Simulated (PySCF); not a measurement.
# C₂H₆OSSi: core binding energies at several levels of theory, part 2 of 4

PySCF 2.14.0. Atoms count from 0. Earlier steps stand in the parts before.

### Step 5. X-ray photoelectron lines: PBE0, X2C

What the job is given:

```
{"job": {"kind": "xps", "xc": "PBE0"}, "charge": 0, "multiplicity": 1}
C     -1.782824    -1.068999     0.557090
C     -0.566002    -0.449241    -0.067338
O     -0.212627    -0.637263    -1.202303
S      0.351460     0.630406     1.039595
Si     1.862410     1.175216    -0.418543
H     -1.497638    -1.645307     1.449850
H     -2.479200    -0.281338     0.881905
H     -2.270264    -1.723680    -0.176131
H      2.646344    -0.016028    -0.841359
H      1.250521     1.874186    -1.580113
H      2.735603     2.116328     0.341610
```

Level: delta-SCF UKS PBE0, pcX-2 on the ionised atom, pcseg-1 elsewhere, spin-free X2C.

Output:

```text
ground state, core basis on atom 0 (C), 139 functions
  cycle   1  E = -843.77110309  |g| = 7.23e-01
  cycle   2  E = -843.38563706  |g| = 1.58e+00
  cycle   3  E = -843.87303198  |g| = 1.55e-01
  cycle   4  E = -843.87910609  |g| = 5.88e-02
  cycle   5  E = -843.87999130  |g| = 1.69e-02
  cycle   6  E = -843.88006655  |g| = 3.45e-03
  cycle   7  E = -843.88006987  |g| = 7.92e-04
  cycle   8  E = -843.88007021  |g| = 2.52e-04
  E(ground) = -843.87942941 Eh
hole in C 1s of atom 0
  cycle   1  E = -832.63586699  |g| = 1.51e+00
  cycle   2  E = -832.17668281  |g| = 1.67e+00
  cycle   3  E = -833.11201028  |g| = 4.31e-01
  cycle   4  E = -833.13709476  |g| = 3.68e-01
  cycle   5  E = -833.18633894  |g| = 5.61e-02
  cycle   6  E = -833.18778736  |g| = 2.69e-02
  cycle   7  E = -833.18820073  |g| = 4.33e-03
  cycle   8  E = -833.18821381  |g| = 1.42e-03
  cycle   9  E = -833.18821663  |g| = 4.69e-04
  E(ion) = -833.18758071 Eh   <S^2> = 0.7626   hole on atom = 1.000   binding energy = 290.940 eV
ground state, core basis on atom 1 (C), 139 functions
  cycle   1  E = -843.88695719  |g| = 6.28e-02
  cycle   2  E = -843.88675227  |g| = 4.18e-02
  cycle   3  E = -843.88686138  |g| = 3.58e-02
  cycle   4  E = -843.88709820  |g| = 8.09e-03
  cycle   5  E = -843.88711313  |g| = 8.18e-04
  cycle   6  E = -843.88711372  |g| = 1.51e-04
  E(ground) = -843.88654927 Eh
hole in C 1s of atom 1
  cycle   1  E = -832.53674624  |g| = 1.52e+00
  cycle   2  E = -830.55089904  |g| = 2.35e+00
  cycle   3  E = -832.86251656  |g| = 6.31e-01
  cycle   4  E = -832.81093687  |g| = 7.54e-01
  cycle   5  E = -833.09186696  |g| = 1.22e-01
  cycle   6  E = -833.09912238  |g| = 3.69e-02
  cycle   7  E = -833.09998134  |g| = 8.12e-03
  cycle   8  E = -833.10002593  |g| = 4.47e-03
  cycle   9  E = -833.10004899  |g| = 2.13e-03
  cycle  10  E = -833.10006002  |g| = 8.67e-04
  cycle  11  E = -833.10006378  |g| = 5.37e-04
  cycle  12  E = -833.10006591  |g| = 3.42e-04
  E(ion) = -833.09954443 Eh   <S^2> = 0.7809   hole on atom = 1.000   binding energy = 293.529 eV
ground state, core basis on atom 2 (O), 139 functions
  cycle   1  E = -843.90722340  |g| = 9.57e-02
  cycle   2  E = -843.90618373  |g| = 8.55e-02
  cycle   3  E = -843.90683930  |g| = 6.13e-02
  cycle   4  E = -843.90752169  |g| = 2.92e-03
  cycle   5  E = -843.90752405  |g| = 6.77e-04
  cycle   6  E = -843.90752307  |g| = 8.39e-05
  E(ground) = -843.90692092 Eh
hole in O 1s of atom 2
  cycle   1  E = -823.32096712  |g| = 2.24e+00
  cycle   2  E = -822.62445245  |g| = 2.26e+00
  cycle   3  E = -823.94237049  |g| = 6.09e-01
  cycle   4  E = -823.97272709  |g| = 5.69e-01
  cycle   5  E = -824.16458933  |g| = 6.37e-02
  cycle   6  E = -824.16604986  |g| = 2.83e-02
  cycle   7  E = -824.16652207  |g| = 3.31e-03
  cycle   8  E = -824.16652898  |g| = 9.61e-04
  cycle   9  E = -824.16653033  |g| = 4.67e-04
  E(ion) = -824.16597374 Eh   <S^2> = 0.7607   hole on atom = 1.000   binding energy = 537.179 eV
ground state, core basis on atom 3 (S), 150 functions
  cycle   1  E = -844.01584888  |g| = 2.80e-01
  cycle   2  E = -844.01445566  |g| = 1.04e-01
  cycle   3  E = -844.01114282  |g| = 1.65e-01
  cycle   4  E = -844.01642627  |g| = 7.76e-03
  cycle   5  E = -844.01643695  |g| = 1.69e-03
  cycle   6  E = -844.01643788  |g| = 2.36e-04
  E(ground) = -844.01599559 Eh
hole in S 1s of atom 3
  cycle   1  E = -751.87357143  |g| = 5.14e+00
  cycle   2  E = -751.99529604  |g| = 2.25e+00
  cycle   3  E = -752.09623783  |g| = 1.43e+00
  cycle   4  E = -752.98956405  |g| = 4.85e-01
  cycle   5  E = -753.06996919  |g| = 2.19e-01
  cycle   6  E = -753.08743705  |g| = 6.00e-02
  cycle   7  E = -753.08907457  |g| = 2.00e-02
  cycle   8  E = -753.08926922  |g| = 2.33e-03
  cycle   9  E = -753.08927173  |g| = 1.01e-03
  cycle  10  E = -753.08927274  |g| = 1.64e-04
  E(ion) = -753.08880265 Eh   <S^2> = 0.7518   hole on atom = 1.000   binding energy = 2474.255 eV
hole in S 2p of atom 3
  cycle   1  E = -837.35715127  |g| = 1.52e+00
  cycle   2  E = -837.10474037  |g| = 1.40e+00
  cycle   3  E = -837.60222339  |g| = 6.76e-01
  cycle   4  E = -837.78672754  |g| = 1.61e-01
  cycle   5  E = -837.79447217  |g| = 6.41e-02
  cycle   6  E = -837.79654591  |g| = 1.54e-02
  cycle   7  E = -837.79666921  |g| = 2.28e-03
  cycle   8  E = -837.79667134  |g| = 1.11e-03
  cycle   9  E = -837.79667194  |g| = 2.50e-04
  E(ion) = -837.79623864 Eh   <S^2> = 0.7541   hole on atom = 1.001   binding energy = 169.248 eV
  2p3/2 = 168.755 eV   2p1/2 = 169.976 eV
ground state, core basis on atom 4 (Si), 150 functions
  cycle   1  E = -843.94515570  |g| = 2.08e-01
  cycle   2  E = -843.94516920  |g| = 3.12e-02
  cycle   3  E = -843.94501063  |g| = 3.81e-02
  cycle   4  E = -843.94530030  |g| = 1.32e-02
  cycle   5  E = -843.94533325  |g| = 1.35e-03
  cycle   6  E = -843.94533309  |g| = 6.48e-05
  E(ground) = -843.94481269 Eh
hole in Si 1s of atom 4
  cycle   1  E = -775.06489136  |g| = 4.38e+00
  cycle   2  E = -775.39826128  |g| = 1.93e+00
  cycle   3  E = -775.89931217  |g| = 6.34e-01
  cycle   4  E = -776.09712854  |g| = 2.83e-01
  cycle   5  E = -776.13627415  |g| = 1.58e-01
  cycle   6  E = -776.14594769  |g| = 3.07e-02
  cycle   7  E = -776.14631971  |g| = 5.82e-03
  cycle   8  E = -776.14634116  |g| = 1.41e-03
  cycle   9  E = -776.14634105  |g| = 4.30e-04
  E(ion) = -776.14582597 Eh   <S^2> = 0.7521   hole on atom = 1.000   binding energy = 1844.904 eV
hole in Si 2p of atom 4
  cycle   1  E = -839.67536742  |g| = 1.22e+00
  cycle   2  E = -839.64825773  |g| = 9.82e-01
  cycle   3  E = -839.97056121  |g| = 2.30e-01
  cycle   4  E = -840.00204644  |g| = 9.30e-02
  cycle   5  E = -840.00463179  |g| = 7.16e-02
  cycle   6  E = -840.00662704  |g| = 6.96e-03
  cycle   7  E = -840.00665326  |g| = 1.67e-03
  cycle   8  E = -840.00665457  |g| = 8.56e-04
  cycle   9  E = -840.00665506  |g| = 3.46e-04
  E(ion) = -840.00618233 Eh   <S^2> = 0.7540   hole on atom = 1.002   binding energy = 107.176 eV
  2p3/2 = 106.921 eV   2p1/2 = 107.539 eV
```

It took 43 s on 1 thread of Arm Neoverse V1, shared host; peak memory 0.56 GiB.

The holes in one table. −ε is the ground-state orbital energy:

```tsv
hole	stands for	environment	ΔSCF (eV; 2p as the shell's mean)	−ε (eV)	⟨S²⟩
C1s on C0	C0	methyl carbon α to a carbonyl	290.94	279.0	0.763
C1s on C1	C1	thioester carbonyl carbon	293.53	281.9	0.781
O1s on O2	O2	carbonyl oxygen	537.18	523.4	0.761
S1s on S3	S3	sulfur bonded to C, Si	2474.25	2430.0	0.752
S2p on S3	S3	sulfur bonded to C, Si	169.16	161.7	0.754
Si1s on Si4	Si4	silicon bonded to S, 3 H	1844.90	1807.3	0.752
Si2p on Si4	Si4	silicon bonded to S, 3 H	107.13	100.2	0.754
```

With the spin-orbit splitting: S3 2p3/2 168.76, 2p1/2 169.98 eV; Si4 2p3/2 106.92, 2p1/2 107.54 eV. The table gives each 2p level as the mean over the whole 2p shell (two parts 2p3/2, one part 2p1/2), which differs a little from the single hole in the log.

### Step 6. Core holes by ΔSCF: PBE, X2C

Same as in step 5 but for these lines:

```diff
@@ -1,2 +1,2 @@
-{"job": {"kind": "xps", "xc": "PBE0"}, "charge": 0, "multiplicity": 1}
+{"job": {"kind": "xps", "xc": "PBE"}, "charge": 0, "multiplicity": 1}
 C     -1.782824    -1.068999     0.557090
```

Level: delta-SCF UKS PBE, pcX-2 on the ionised atom, pcseg-1 elsewhere, spin-free X2C.

Output:

```text
ground state, core basis on atom 0 (C), 139 functions
  cycle   1  E = -843.69302681  |g| = 7.86e-01
  cycle   2  E = -842.57871003  |g| = 2.37e+00
  cycle   3  E = -843.78391448  |g| = 3.55e-01
  cycle   4  E = -843.81550496  |g| = 1.46e-01
  cycle   5  E = -843.82069561  |g| = 5.83e-02
  cycle   6  E = -843.82153659  |g| = 1.44e-02
  cycle   7  E = -843.82160365  |g| = 3.20e-03
  cycle   8  E = -843.82160802  |g| = 7.00e-04
  cycle   9  E = -843.82160767  |g| = 1.79e-04
  E(ground) = -843.82075279 Eh
hole in C 1s of atom 0
  cycle   1  E = -832.59096354  |g| = 1.52e+00
  cycle   2  E = -831.24161215  |g| = 2.24e+00
  cycle   3  E = -832.93626769  |g| = 6.85e-01
  cycle   4  E = -832.96490890  |g| = 6.83e-01
  cycle   5  E = -833.11105416  |g| = 2.37e-01
  cycle   6  E = -833.14195869  |g| = 8.71e-02
  cycle   7  E = -833.14591805  |g| = 1.62e-02
  cycle   8  E = -833.14606378  |g| = 4.04e-03
  cycle   9  E = -833.14607303  |g| = 7.64e-04
  cycle  10  E = -833.14607278  |g| = 3.39e-04
  E(ion) = -833.14522334 Eh   <S^2> = 0.7605   hole on atom = 1.000   binding energy = 290.496 eV
ground state, core basis on atom 1 (C), 139 functions
  cycle   1  E = -843.82740779  |g| = 7.76e-02
  cycle   2  E = -843.82650768  |g| = 7.28e-02
  cycle   3  E = -843.82661384  |g| = 7.13e-02
  cycle   4  E = -843.82748892  |g| = 2.24e-02
  cycle   5  E = -843.82761303  |g| = 2.76e-03
  cycle   6  E = -843.82761681  |g| = 5.19e-04
  cycle   7  E = -843.82761574  |g| = 5.85e-05
  E(ground) = -843.82686491 Eh
hole in C 1s of atom 1
  cycle   1  E = -832.50061252  |g| = 1.53e+00
  cycle   2  E = -829.17574518  |g| = 2.87e+00
  cycle   3  E = -832.73731772  |g| = 7.21e-01
  cycle   4  E = -832.20378922  |g| = 1.22e+00
  cycle   5  E = -833.00265902  |g| = 3.09e-01
  cycle   6  E = -833.05922048  |g| = 1.16e-01
  cycle   7  E = -833.06811385  |g| = 2.41e-02
  cycle   8  E = -833.06851999  |g| = 7.04e-03
  cycle   9  E = -833.06854486  |g| = 2.92e-03
  cycle  10  E = -833.06854896  |g| = 7.35e-04
  cycle  11  E = -833.06854979  |g| = 2.69e-04
  E(ion) = -833.06785168 Eh   <S^2> = 0.7744   hole on atom = 1.000   binding energy = 292.768 eV
ground state, core basis on atom 2 (O), 139 functions
  cycle   1  E = -843.84830684  |g| = 1.21e-01
  cycle   2  E = -843.84366520  |g| = 1.63e-01
  cycle   3  E = -843.84642774  |g| = 1.10e-01
  cycle   4  E = -843.84877473  |g| = 8.89e-03
  cycle   5  E = -843.84879660  |g| = 1.90e-03
  cycle   6  E = -843.84880051  |g| = 5.01e-04
  cycle   7  E = -843.84880032  |g| = 1.79e-04
  E(ground) = -843.84799200 Eh
hole in O 1s of atom 2
  cycle   1  E = -823.27319571  |g| = 2.25e+00
  cycle   2  E = -821.64742285  |g| = 2.73e+00
  cycle   3  E = -823.59322113  |g| = 8.86e-01
  cycle   4  E = -823.48604486  |g| = 9.98e-01
  cycle   5  E = -824.11215346  |g| = 1.03e-01
  cycle   6  E = -824.11589161  |g| = 7.61e-02
  cycle   7  E = -824.11939015  |g| = 1.72e-02
  cycle   8  E = -824.11956400  |g| = 3.81e-03
  cycle   9  E = -824.11957486  |g| = 7.03e-04
  cycle  10  E = -824.11957515  |g| = 2.76e-04
  E(ion) = -824.11883037 Eh   <S^2> = 0.7586   hole on atom = 1.000   binding energy = 536.858 eV
ground state, core basis on atom 3 (S), 150 functions
  cycle   1  E = -843.95807653  |g| = 3.56e-01
  cycle   2  E = -843.95440209  |g| = 1.51e-01
  cycle   3  E = -843.93271177  |g| = 3.57e-01
  cycle   4  E = -843.95865193  |g| = 2.20e-02
  cycle   5  E = -843.95875453  |g| = 8.08e-03
  cycle   6  E = -843.95877217  |g| = 2.68e-03
  cycle   7  E = -843.95877129  |g| = 7.96e-04
  cycle   8  E = -843.95877297  |g| = 2.03e-04
  E(ground) = -843.95816192 Eh
hole in S 1s of atom 3
  cycle   1  E = -751.85837242  |g| = 5.18e+00
  cycle   2  E = -750.90211706  |g| = 2.88e+00
  cycle   3  E = -749.49893902  |g| = 2.43e+00
  cycle   4  E = -752.95621705  |g| = 4.76e-01
  cycle   5  E = -752.93849933  |g| = 5.49e-01
  cycle   6  E = -753.07602431  |g| = 1.39e-01
  cycle   7  E = -753.08164490  |g| = 6.18e-02
  cycle   8  E = -753.08331617  |g| = 1.01e-02
  cycle   9  E = -753.08336689  |g| = 2.34e-03
  cycle  10  E = -753.08336939  |g| = 6.55e-04
  cycle  11  E = -753.08337027  |g| = 1.54e-04
  E(ion) = -753.08273426 Eh   <S^2> = 0.7513   hole on atom = 1.000   binding energy = 2472.846 eV
hole in S 2p of atom 3
  cycle   1  E = -837.31205206  |g| = 1.53e+00
  cycle   2  E = -836.14296151  |g| = 2.02e+00
  cycle   3  E = -837.19883335  |g| = 1.11e+00
  cycle   4  E = -837.73197661  |g| = 2.41e-01
  cycle   5  E = -837.74084469  |g| = 1.54e-01
  cycle   6  E = -837.75404567  |g| = 4.44e-02
  cycle   7  E = -837.75494583  |g| = 1.25e-02
  cycle   8  E = -837.75500767  |g| = 4.64e-03
  cycle   9  E = -837.75501746  |g| = 1.03e-03
  cycle  10  E = -837.75501782  |g| = 1.90e-04
  E(ion) = -837.75443034 Eh   <S^2> = 0.7523   hole on atom = 1.001   binding energy = 168.812 eV
  2p3/2 = 168.300 eV   2p1/2 = 169.533 eV
ground state, core basis on atom 4 (Si), 150 functions
  cycle   1  E = -843.88739316  |g| = 2.67e-01
  cycle   2  E = -843.88727693  |g| = 4.86e-02
  cycle   3  E = -843.88640180  |g| = 7.41e-02
  cycle   4  E = -843.88739736  |g| = 3.48e-02
  cycle   5  E = -843.88762906  |g| = 5.99e-03
  cycle   6  E = -843.88763821  |g| = 1.14e-03
  cycle   7  E = -843.88763964  |g| = 2.95e-04
  E(ground) = -843.88695692 Eh
hole in Si 1s of atom 4
  cycle   1  E = -775.04141879  |g| = 4.42e+00
  cycle   2  E = -774.12990369  |g| = 2.65e+00
  cycle   3  E = -772.28374266  |g| = 1.88e+00
  cycle   4  E = -773.89587925  |g| = 1.71e+00
  cycle   5  E = -775.98973178  |g| = 5.32e-01
  cycle   6  E = -775.78334614  |g| = 9.24e-01
  cycle   7  E = -776.12806396  |g| = 8.08e-02
  cycle   8  E = -776.13022818  |g| = 5.75e-02
  cycle   9  E = -776.13191235  |g| = 2.22e-02
  cycle  10  E = -776.13220410  |g| = 4.24e-03
  cycle  11  E = -776.13221237  |g| = 1.34e-03
  cycle  12  E = -776.13221448  |g| = 2.85e-04
  E(ion) = -776.13154330 Eh   <S^2> = 0.7516   hole on atom = 1.000   binding energy = 1843.719 eV
hole in Si 2p of atom 4
  cycle   1  E = -839.62741859  |g| = 1.23e+00
  cycle   2  E = -838.92556821  |g| = 1.52e+00
  cycle   3  E = -839.78150856  |g| = 5.32e-01
  cycle   4  E = -839.92947446  |g| = 2.69e-01
  cycle   5  E = -839.93361345  |g| = 2.38e-01
  cycle   6  E = -839.96111548  |g| = 4.37e-02
  cycle   7  E = -839.96194697  |g| = 1.55e-02
  cycle   8  E = -839.96209471  |g| = 3.22e-03
  cycle   9  E = -839.96210061  |g| = 1.03e-03
  cycle  10  E = -839.96210071  |g| = 2.18e-04
  E(ion) = -839.96148522 Eh   <S^2> = 0.7523   hole on atom = 1.002   binding energy = 106.818 eV
  2p3/2 = 106.551 eV   2p1/2 = 107.177 eV
```

It took 23 s on 1 thread of Arm Neoverse V1, shared host; peak memory 0.56 GiB.

Binding energies by hole, beside the orbital energy of the ground state; the difference holds orbital relaxation and, for a density functional, its self-interaction error:

```tsv
hole	stands for	environment	ΔSCF (eV; 2p as the shell's mean)	−ε (eV)	⟨S²⟩
C1s on C0	C0	methyl carbon α to a carbonyl	290.50	269.7	0.760
C1s on C1	C1	thioester carbonyl carbon	292.77	272.3	0.774
O1s on O2	O2	carbonyl oxygen	536.86	510.9	0.759
S1s on S3	S3	sulfur bonded to C, Si	2472.85	2403.2	0.751
S2p on S3	S3	sulfur bonded to C, Si	168.71	155.0	0.752
Si1s on Si4	Si4	silicon bonded to S, 3 H	1843.72	1784.1	0.752
Si2p on Si4	Si4	silicon bonded to S, 3 H	106.76	94.6	0.752
```

With the spin-orbit splitting: S3 2p3/2 168.30, 2p1/2 169.53 eV; Si4 2p3/2 106.55, 2p1/2 107.18 eV. The table gives each 2p level as the mean over the whole 2p shell (two parts 2p3/2, one part 2p1/2), which differs a little from the single hole in the log.

(Continued in part 3 of 4.)
